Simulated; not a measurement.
# BPH6: the cost of one run

Computed with an electronic-structure code (DFT PBE, scalar-relativistic, plane waves, PAW, unless a step's input says otherwise).

2 further runs of the same task are left out: 2 set aside as unsound or not needed.

### 1 The starting structure

It takes space group F-43m (No. 216, cubic). The conventional cell has a = 4.548 Å, b = 4.548 Å, c = 4.548 Å, α = 90.00°, β = 90.00°, γ = 90.00°. B (site symmetry -43m) has 4 P at 1.97 Å as nearest neighbours. P (site symmetry -43m) has 4 B at 1.97 Å as nearest neighbours.

Coordinates:

```xyz
2
Lattice="0.0000 2.2742 2.2742 2.2742 0.0000 2.2742 2.2742 2.2742 0.0000" Properties=species:S:1:pos:R:3 pbc="T T T"
B     0.0000    0.0000    0.0000
P     1.1371    1.1371    1.1371
```

This cell was relaxed beforehand with the same method: volume 11.76 Å³/atom, gap on the mesh 1.25 eV.

### 2 The cluster of 2 host atoms with H caps, cut as a sphere about bond

The cluster is cut from the relaxed crystal and set in a periodic box with vacuum round it. Its excess energy counts from the bulk, -456.2235 eV an atom. Each H cap counts from half an H2 molecule (-15.872 eV in a separate run).

The cell holds 1 B, 1 P, 6 H: a = 10.600 Å, b = 10.900 Å, c = 11.200 Å, α = 90.00°, β = 90.00°, γ = 90.00°.

### 3 Relaxation

input.yaml reads:

```yaml
crystal:
  lattice:
    - [10.6, 0.0, 0.0]
    - [0.0, 10.9, 0.0]
    - [0.0, 0.0, 11.2]
  atoms:
    - { symbol: B, position: [0.5598993645, 0.5582507581, 0.5566904699] }
    - { symbol: P, position: [0.452628047, 0.4539318623, 0.4551658302] }
    - { symbol: H, position: [0.6247151022, 0.6212825765, 0.4953470038] }
    - { symbol: H, position: [0.6247151022, 0.4952189397, 0.618033936] }
    - { symbol: H, position: [0.4950836267, 0.6212825765, 0.618033936] }
    - { symbol: H, position: [0.5299711963, 0.3787174235, 0.381966064] }
    - { symbol: H, position: [0.3752848978, 0.529146301, 0.381966064] }
    - { symbol: H, position: [0.3752848978, 0.3787174235, 0.5283655965] }
basis:
  ecutwfc: 420
kpoints:
  mp_grid: { grid: [1, 1, 1] }
hamiltonian:
  xc: pbe
scf:
  occupations: { method: gaussian, width: 0.05 }
output:
  forces: true
  eigenvalues: true
  populations: true
  write_density: true
  write_potential: true
  elf: true
  volumetric_format: npy
relax:
  adjacent_minimum: "off"
  f_tol: 0.03
  max_steps: 40
```

The run is started by

```
dft run input.yaml --threads 4 --pin off --max-ram 11264MiB --backend cpu --events-out ev --progress --plain --runs-dir out
```

**Question.** How long does this run take on 4 threads of Arm Neoverse V2, shared host, and how much memory does it need?

About 5 s, with a peak of 0.69 GiB.
